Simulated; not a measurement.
# TbPIr2: one candidate of a structure search, part 2 of 2

Aim: relax a trial structure of TbPIr2 and see where it ends.

DFT PBE, scalar-relativistic, plane waves, PAW; 4f electrons in the core of a trivalent norm-conserving potential. Earlier steps stand in the parts before.

### Step 4. Spin check on a coarse mesh

Input file input.yaml:

```yaml
crystal:
  lattice:
    - [2.8502626336, 0.0, 0.0]
    - [0.0, 2.8502626336, 0.0]
    - [0.0, 0.0, 9.7603026109]
  atoms:
    - { symbol: Tb, position: [0.5, 0.5, 0.0] }
    - { symbol: P, position: [0.5, 0.5, 0.5] }
    - { symbol: Ir, position: [0.5, 0.5, 0.2802279995], spin: 1.0 }
    - { symbol: Ir, position: [0.5, 0.5, 0.7197720005], spin: 1.0 }
basis:
  ecutwfc: 690
kpoints:
  mp_grid: { grid: [6, 6, 2] }
hamiltonian:
  xc: pbe
  pseudopotentials:
    kind: paw
    paw: { Tb: "pseudopotentials/pbe/nc/lanthanide_3plus/Tb.nc.paw" }
scf:
  occupations: { method: gaussian, width: 0.1 }
  lower_state_search: "off"
output:
  forces: true
  stress: true
  eigenvalues: true
  populations: true
magnetization:
  spin_polarized: true
```

The run is started by

```bash
$ dft run input.yaml --threads 1 --pin off --max-ram 2560MiB --backend cpu --events-out ev --progress --plain --runs-dir out
```

Standard output (excerpt; [...] marks lines left out):

```text
[...]
SCF converged after 15 iterations
Magnetization: -0.0000 μB (25.0000 up, 25.0000 down)
Absolute magnetization: 0.0000 μB (∫|ρ↑−ρ↓|, with the PAW one-centre terms)
Spin contamination: 0.0000 ħ² per cell (⟨S²⟩ above its minimum at these occupations)
Per-site moments (μB) at R_I (Å): [(1.4778496438413296e-7, 1.1282329060064427), (2.521765593510628e-7, 0.8848295074916823), (-7.4377260084132e-8, 0.8848295074916823), (-7.437726002891536e-8, 0.8848295074916825)]
Free energy (F): -25783.902106 eV
[...]
E sigma→0 (E₀):  -25783.900191 eV
Entropy (-TS):   -0.003830 eV (-0.958 meV/atom)
Fermi energy:    14.401336 eV
[...]
--- Forces (eV/Å), atoms counted from 1 ---
  atom   1  Tb     0.00000000     0.00000000     0.00000000
  atom   2  P      0.00000000    -0.00000000     0.00000000
  atom   3  Ir     0.00000000     0.00000000    -0.00256862
  atom   4  Ir     0.00000000     0.00000000     0.00256862
[...]
--- Stress (GPa, compression-positive) ---
        0.012941       0.000000       0.000000
        0.000000       0.012941       0.000000
        0.000000       0.000000       0.024439
  P = ⅓ Tr σ = 0.0168 GPa (0.168 kbar)
--- Band table (eV; the first three rows and the last of 40) ---
[...]
--- Löwdin populations: 4 sites ---
  site symbol       q [e]    m [muB]
     0     Tb     11.1885     0.0000
     1      P      4.8373    -0.0000
     2     Ir     16.7876    -0.0000
     3     Ir     16.7876    -0.0000
  spilling = 0.007980 (of n_electrons = 50.000000)
```

Wall time 22 s (1 thread of Arm Neoverse V1, shared host); peak memory 0.47 GiB.

By site:

```tsv
atom	Löwdin electrons
Tb1	11.19
P2	4.84
Ir3	16.79
Ir4	16.79
```

The Löwdin counts miss 0.40 of the 50 electrons, which the atomic orbitals do not span, so they are no charges.

The same cell is solved with trial moments on Ir. The largest site moment that stays is 0.00 μB and the cell's total 0.00 μB. The workflow keeps spin only above 0.25 μB on a site, so the next run goes without spin.

### Step 5. Final relaxation

The end of the coarse run is made exact in the group found at a tolerance of 0.06 Å and reduced to its primitive cell.

Input file input.yaml:

```yaml
crystal:
  lattice:
    - [2.8502626336, 0.0, 0.0]
    - [0.0, 2.8502626336, 0.0]
    - [0.0, 0.0, 9.7603026109]
  atoms:
    - { symbol: Tb, position: [0.5, 0.5, 0.0] }
    - { symbol: P, position: [0.5, 0.5, 0.5] }
    - { symbol: Ir, position: [0.5, 0.5, 0.2802279995] }
    - { symbol: Ir, position: [0.5, 0.5, 0.7197720005] }
basis:
  ecutwfc: 690
kpoints:
  mp_grid: { grid: [16, 16, 6] }
hamiltonian:
  xc: pbe
  pseudopotentials:
    kind: paw
    paw: { Tb: "pseudopotentials/pbe/nc/lanthanide_3plus/Tb.nc.paw" }
scf:
  occupations: { method: gaussian, width: 0.1 }
output:
  forces: true
  stress: true
  eigenvalues: true
  write_density: true
  write_potential: true
  elf: true
  volumetric_format: npy
relax:
  adjacent_minimum: "off"
  f_tol: 0.01
  max_steps: 80
  cell: { stress_tol: 0.05 }
```

The run is started by

```bash
$ dft run input.yaml --threads 1 --pin off --max-ram 2560MiB --backend cpu --events-out ev --progress --plain --runs-dir out
```

Standard output (excerpt; [...] marks lines left out):

```text
Warning: RAYON_NUM_THREADS=1 ignored (pool sized by the plan → 1); use --threads N
Tb: read from a norm-conserving record beside PAW files; such a site has no one-centre terms, and under a hybrid no exact exchange with its core (scaled_semilocal), whatever hamiltonian.pseudopotentials.frozen_core_exchange says
[...]
[... 5 set-up lines as earlier in the session ...]
[...]
Crystal: 4 atoms, lattice volume = 79.293 Å³
Basis set: ecut = 690 eV, 3233 PW (Γ), exchange–correlation on 50×50×180 points (8 copies of the dense FFT grid, shifted against one another)
[...]
  atom   2  P      0.00000000     0.00000000     0.00000000
  atom   3  Ir     0.00000000     0.00000000     0.00026112
  atom   4  Ir     0.00000000     0.00000000    -0.00026112
[...]
--- Stress (GPa, compression-positive) ---
       -0.001504       0.000000       0.000000
        0.000000      -0.001504       0.000000
        0.000000       0.000000      -0.005350
  P = ⅓ Tr σ = -0.0028 GPa (-0.028 kbar)
--- Band table (eV; the first three rows and the last of 180) ---
[...]
--- Relaxed structure (4 steps of the walk, 4 accepted, 1 SCFs on fresh bases) ---
  F+E_penalty+E_count = -25783.98897657 eV   max|allowed force component| = 2.611e-4 eV/Å   (the final SCF, on the basis selected at the relaxed cell)
  cell:  # Å, volume = 78.8934 Å³
    - [2.8411740599794997, 0.0, 0.0]
    - [0.0, 2.8411740599794997, 0.0]
    - [0.0, 0.0, 9.77338476672208]
  atoms:
    - { symbol: Tb, position: [0.5, 0.5, 1.1108284401701864e-20] }
    - { symbol: P, position: [0.5, 0.5, 0.5] }
    - { symbol: Ir, position: [0.5, 0.5, 0.27932057065058363] }
    - { symbol: Ir, position: [0.5, 0.5, 0.7206794293494164] }
```

Wall time 4.8 min (1 thread of Arm Neoverse V1, shared host); peak memory 0.84 GiB.

Step by step:

```csv
step,energy from step 1 (eV/cell),largest force component (eV/Å),pressure (GPa),volume (Å³)
1,0.0000,0.1513,0.01,79.29
2,-0.0016,0.0649,0.64,78.48
3,-0.0024,0.0289,-0.22,79.00
4,-0.0025,0.0003,0.00,78.89
5,-0.0025,0.0003,0.00,78.89
```

Step 1 is the start. Step 5 repeats the geometry before it on a plane-wave basis chosen anew for that cell, so its energy need not be comparable with the rows above.

|  | before | after | change |
| --- | --- | --- | --- |
| a (Å) | 2.850 | 2.841 | -0.3 % |
| b (Å) | 2.850 | 2.841 | -0.3 % |
| c (Å) | 9.760 | 9.773 | +0.1 % |
| volume (Å³/atom) | 19.82 | 19.72 | -0.5 % |
| shortest distance (Å) | 2.145 | 2.157 | +0.5 % |
| space group (0.01 Å) | P4/mmm | P4/mmm | same |

Forces and stress were held to the start's 16 operations: a distortion of lower symmetry was not tested.

Density in a lattice plane of the grid's cell (edges 2.84 and 9.77 Å, at 0.500 of the third edge), which holds Tb and P and Ir.

Ten even steps from ' ' (0.08 e/Å³) to '@' (8.80 e/Å³):
```
    ::::::  
            
            
    ..::..  
    **@@**  
    **@@**  
    ..--..  
            
            
            
            
            
    ..--..  
    **@@**  
    **@@**  
    ..::..  
            
            
    ::::::  
    --  --  
```
Columns run along the first of these edges and rows up along the second, over one cell in 6 and 20 even steps from the bottom left corner. Atoms in the plane (fractional): Tb at (0.50, 0.00), P at (0.50, 0.50), Ir at (0.50, 0.28), Ir at (0.50, 0.72).

ELF in the same plane.

Ten even steps from '0' (0.00) to '9' (0.83):
```
149894
113631
333233
434543
437673
338683
235653
246664
378587
483038
378587
246664
235653
338683
437673
434543
333233
113631
149894
279097
```
Columns run along the first of these edges and rows up along the second, over one cell in 6 and 20 even steps from the bottom left corner. Atoms in the plane (fractional): Tb at (0.50, 0.00), P at (0.50, 0.50), Ir at (0.50, 0.28), Ir at (0.50, 0.72).

Both are smooth fields of the valence electrons: close to the nuclei they are not physical.

Outside the cores ELF peaks at 0.78 on the P–Ir line, 0.7 Å from P; 0.78 beside P, off the lines to its neighbours, 0.8 Å from P; 0.77 in the shell around P, 0.9 Å from P.

### Step 6. A run with other settings

Input file input.yaml:

```yaml
crystal:
  lattice:
    - [2.84117406, 0.0, 0.0]
    - [0.0, 2.84117406, 0.0]
    - [0.0, 0.0, 9.7733847667]
  atoms:
    - { symbol: Tb, position: [0.5, 0.5, 0.0] }
    - { symbol: P, position: [0.5, 0.5, 0.5] }
    - { symbol: Ir, position: [0.5, 0.5, 0.2793205707] }
    - { symbol: Ir, position: [0.5, 0.5, 0.7206794293] }
basis:
  ecutwfc: 690
kpoints:
  mp_grid: { grid: [1, 1, 1] }
hamiltonian:
  xc: pbe
  pseudopotentials:
    kind: paw
    paw: { Tb: "pseudopotentials/pbe/nc/lanthanide_3plus/Tb.nc.paw" }
scf:
  occupations: { method: gaussian, width: 0.1 }
  max_iter: 80
output:
  forces: true
  eigenvalues: true
  stress: true
```

The run is started by

```bash
$ dft run input.yaml --threads 1 --pin off --max-ram 2560MiB --backend cpu --events-out ev --progress --plain --runs-dir out
```

Standard output (excerpt; [...] marks lines left out):

```text
Warning: RAYON_NUM_THREADS=1 ignored (pool sized by the plan → 1); use --threads N
Tb: read from a norm-conserving record beside PAW files; such a site has no one-centre terms, and under a hybrid no exact exchange with its core (scaled_semilocal), whatever hamiltonian.pseudopotentials.frozen_core_exchange says
[...]
[... 5 set-up lines as earlier in the session ...]
[...]
Crystal: 4 atoms, lattice volume = 78.893 Å³
Basis set: ecut = 690 eV, 3201 PW (Γ), exchange–correlation on 50×50×180 points (8 copies of the dense FFT grid, shifted against one another)
[...]
k-points: 1
[...]
SCF iter   1: F=—  HF=-25796.138708 eV  |F-HF|=—  |Δ(HF+E_count)|=         —  Δρ=1.55e-1  dr2=8.97e1  ethr=3.10e-3  ⟨swp⟩=6.0  Hψ=126  notcnv=0
[...]
SCF iter  18: F=-25788.104301 eV  HF=-25788.104301 eV  |F-HF|=2.00e-9  |Δ(HF+E_count)|=   1.14e-8  Δρ=2.43e-6  dr2=3.76e-9  ethr=2.00e-10  ⟨swp⟩=6.0  Hψ=132  notcnv=0
[...]
SCF converged after 18 iterations
Free energy (F): -25788.104301 eV
[...]
E sigma→0 (E₀):  -25788.025792 eV
Entropy (-TS):   -0.157018 eV (-39.254 meV/atom)
Fermi energy:    15.006577 eV
[...]
--- Forces (eV/Å), atoms counted from 1 ---
  atom   1  Tb     0.00000000     0.00000000     0.00000000
  atom   2  P     -0.00000000     0.00000000     0.00000000
  atom   3  Ir     0.00000000     0.00000000     4.09494343
  atom   4  Ir     0.00000000     0.00000000    -4.09494343
[...]
--- Stress (GPa, compression-positive) ---
       25.575233       0.000000       0.000000
        0.000000      25.575233       0.000000
        0.000000       0.000000      14.016336
  P = ⅓ Tr σ = 21.7223 GPa (217.223 kbar)
--- Band table (eV) ---
[...]
```

Wall time 1.4 s (1 thread of Arm Neoverse V1, shared host); peak memory 0.28 GiB.

### Step 7. Can this result be trusted?

The program finished normally, with warnings (mixed paw set). It gives a pressure of 22 GPa and a largest force of 4.1 eV/Å, far from the sound run.

The suspect setting: kpoints.mp_grid.grid is [1, 1, 1]. Band dispersion is ignored when only one k-point is used.

To undo it: set kpoints.mp_grid.grid to [16, 16, 6].

```tsv
run	ending	energy change	pressure (GPa)	gap (eV)	force (eV/Å)	cycles	time
step 5	converged	0	0.0	0.00	0.00	-	4.8 min
altered	converged	-1.03 eV/atom	21.7	0.00	4.09	18	1.4 s
```

Changing the k-point mesh moves the energy by -1.03 eV/atom, and the pressure goes from 0.0 to 21.7 GPa and the largest force goes from 0.00 to 4.09 eV/Å. The energy is not variational in the mesh, so the sign tells nothing.

### Step 8. Summary of results

The summary covers parts 1 to 2. Changes of volume or cell count from the first structure of part 1.

| quantity | value |
| --- | --- |
| symmetry at the end (tolerance 0.05 Å) | space group P4/mmm (No. 123) |
| conventional cell | a = 2.841 Å, b = 2.841 Å, c = 9.773 Å, α = 90.00°, β = 90.00°, γ = 90.00° |
| volume | 19.72 Å³/atom |
| energy over the elements, black P | +0.69 eV/atom |
| gap on the mesh | none (metal) |

**Reading.** The symmetry goes from space group Cmmm (No. 65) to space group P4/mmm (No. 123), and the volume per atom shrinks by 7.8 % from the first guess. The formation energy is positive, so the separate elements lie lower. No finished test with a distortion of lower symmetry is shown, so the end may be a saddle point. The runs treat Ir, Tb without spin-orbit coupling. The lanthanide's 4f electrons sit in the core of its potential, so it is trivalent by construction and shows no f bands or moments. Other magnetic orders were not searched.

